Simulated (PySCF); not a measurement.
# MP2/6-31G(d) (spherical functions, max memory mb 1860) run of Si2H5ClO2 (SMILES O[SiH2]O[SiH2]Cl)

Aim: the vertical ionisation energy of Si2H5ClO2 at MP2/6-31G* (spherical functions, max memory mb 1860), from 2 runs. 

The results are computed with PySCF 2.14.0.

## 1. Starting point

Si2H5ClO2 has 10 atoms, charge 0, and is taken as a singlet. SMILES: `O[SiH2]O[SiH2]Cl`. The coordinates come from a PBE0-D4/def2-TZVP relaxation. This is one conformer, not always the lowest.

Bond lengths: O1–Si2 1.635 Å, Si2–O3 1.643 Å, O3–Si4 1.618 Å, Si4–Cl5 2.064 Å, O1–H6 0.959 Å, Si2–H7 1.475 Å, Si2–H8 1.483 Å, Si4–H9 1.477 Å, Si4–H10 1.477 Å. Some angles: O1–Si2–O3 111.8°, Si2–O3–Si4 142.4°, O3–Si4–Cl5 109.5°, O1–Si2–H7 106.4°, O1–Si2–H8 111.2°, O3–Si2–H7 107.7°, O3–Si2–H8 107.3°, Si2–O1–H6 118.0°, O3–Si4–H9 109.8°, O3–Si4–H10 110.8°.

## 2. A single-point energy at MP2/6-31G(d) (spherical functions, max memory mb 1860)

job.py reads:

```python
from pyscf import gto, mp

mol = gto.Mole()
mol.atom = '''
O      1.148000     1.696900     0.313600
Si     1.400600     0.081600     0.317900
O      0.177300    -0.730000    -0.420900
Si    -1.427200    -0.715900    -0.631800
Cl    -2.294600     0.520800     0.774500
H      0.435900     2.042100     0.855400
H      2.628600    -0.149000    -0.466000
H      1.504300    -0.440800     1.702400
H     -1.970900    -2.072500    -0.421600
H     -1.777000    -0.172600    -1.960100
'''
mol.basis = '6-31g*'
mol.verbose = 3
mol.charge = 0
mol.max_memory = 1860
mol.build()

hf = mol.RHF()
hf.conv_tol = 1e-10
hf.kernel()
if not hf.converged:
    hf = hf.newton().run(hf.mo_coeff, hf.mo_occ)

pt = mp.MP2(hf, frozen=17).run()
e_final = pt.e_tot
print('Final energy', e_final)
```

Command:

```bash
$ OMP_NUM_THREADS=1 python job.py
```

What it wrote:

```text
converged SCF energy = -1190.13410567108
E(RMP2) = -1190.76717335955  E_corr = -0.633067688466512
E(SCS-RMP2) = -1190.75381177631  E_corr = -0.619706105226139
Final energy -1190.7671733595496
```

Wall time 3.6 s (1 thread of Arm Neoverse V1, shared host); peak memory 0.22 GiB.

## 3. The doublet cation

run.py reads:

```python
from pyscf import gto, mp

mol = gto.M(
    atom='''
O      2.169406     3.206676     0.592618
Si     2.646750     0.154202     0.600744
O      0.335048    -1.379500    -0.795386
Si    -2.697017    -1.352855    -1.193929
Cl    -4.336166     0.984169     1.463593
H      0.823732     3.859010     1.616472
H      4.967334    -0.281569    -0.880612
H      2.842715    -0.832991     3.217070
H     -3.724461    -3.916457    -0.796709
H     -3.358043    -0.326167    -3.704052
''',
    spin=1,
    max_memory=1860,
    basis='6-31g*',
    verbose=3,
    unit='bohr',
    charge=1,
)

myscf = mol.UHF()
myscf.conv_tol = 1e-10
myscf.kernel()
if not myscf.converged:
    myscf = myscf.newton().run(myscf.mo_coeff, myscf.mo_occ)

pt = mp.MP2(myscf, frozen=17).run()
e_final = pt.e_tot
print('Final energy', e_final)
```

Command:

```bash
$ OMP_NUM_THREADS=1 python run.py
```

What it wrote:

```text
converged SCF energy = -1189.7066623945  <S^2> = 0.78768383  2S+1 = 2.0373353
E(UMP2) = -1190.35752551984  E_corr = -0.650863125338759
E(SCS-UMP2) = -1190.33946830409  E_corr = -0.632805909589636
Final energy -1190.3575255198411
```

Wall time 7.8 s (1 thread of Arm Neoverse V1, shared host); peak memory 0.23 GiB.

## 4. Results

Level: MP2/6-31G* (spherical functions, max memory mb 1860), 17 core orbitals frozen.

| quantity | value |
| --- | --- |
| singlet Si2H5ClO2: total energy | -1190.76717 Eh |
| singlet Si2H5ClO2: dipole moment (Hartree–Fock density) | 0.96 D |
| singlet Si2H5ClO2: HOMO energy (Hartree–Fock orbitals) | -12.24 eV |
| singlet Si2H5ClO2: LUMO energy (Hartree–Fock orbitals) | 3.79 eV |
| singlet Si2H5ClO2: HOMO–LUMO gap (Hartree–Fock orbitals) | 16.04 eV |
| singlet Si2H5ClO2: correlation energy (17 core orbitals frozen) | -633.1 mEh |
| doublet cation: total energy | -1190.35753 Eh |
| doublet cation: HOMO energy (Hartree–Fock orbitals) (highest over α and β) | -16.28 eV |
| doublet cation: LUMO energy (Hartree–Fock orbitals) (lowest over α and β) | -10.89 eV |
| doublet cation: correlation energy (17 core orbitals frozen) | -650.9 mEh |
| doublet cation: ⟨S²⟩ of the reference determinant | 0.788 |
| vertical ionisation energy (to the doublet cation) | 11.147 eV |

What this shows: The vertical ionisation energy comes to 11.15 eV (257 kcal/mol). Mulliken charges (doublet cation) of the mean-field density run from -0.86 on O1 to +1.18 on Si2; they depend strongly on the basis.
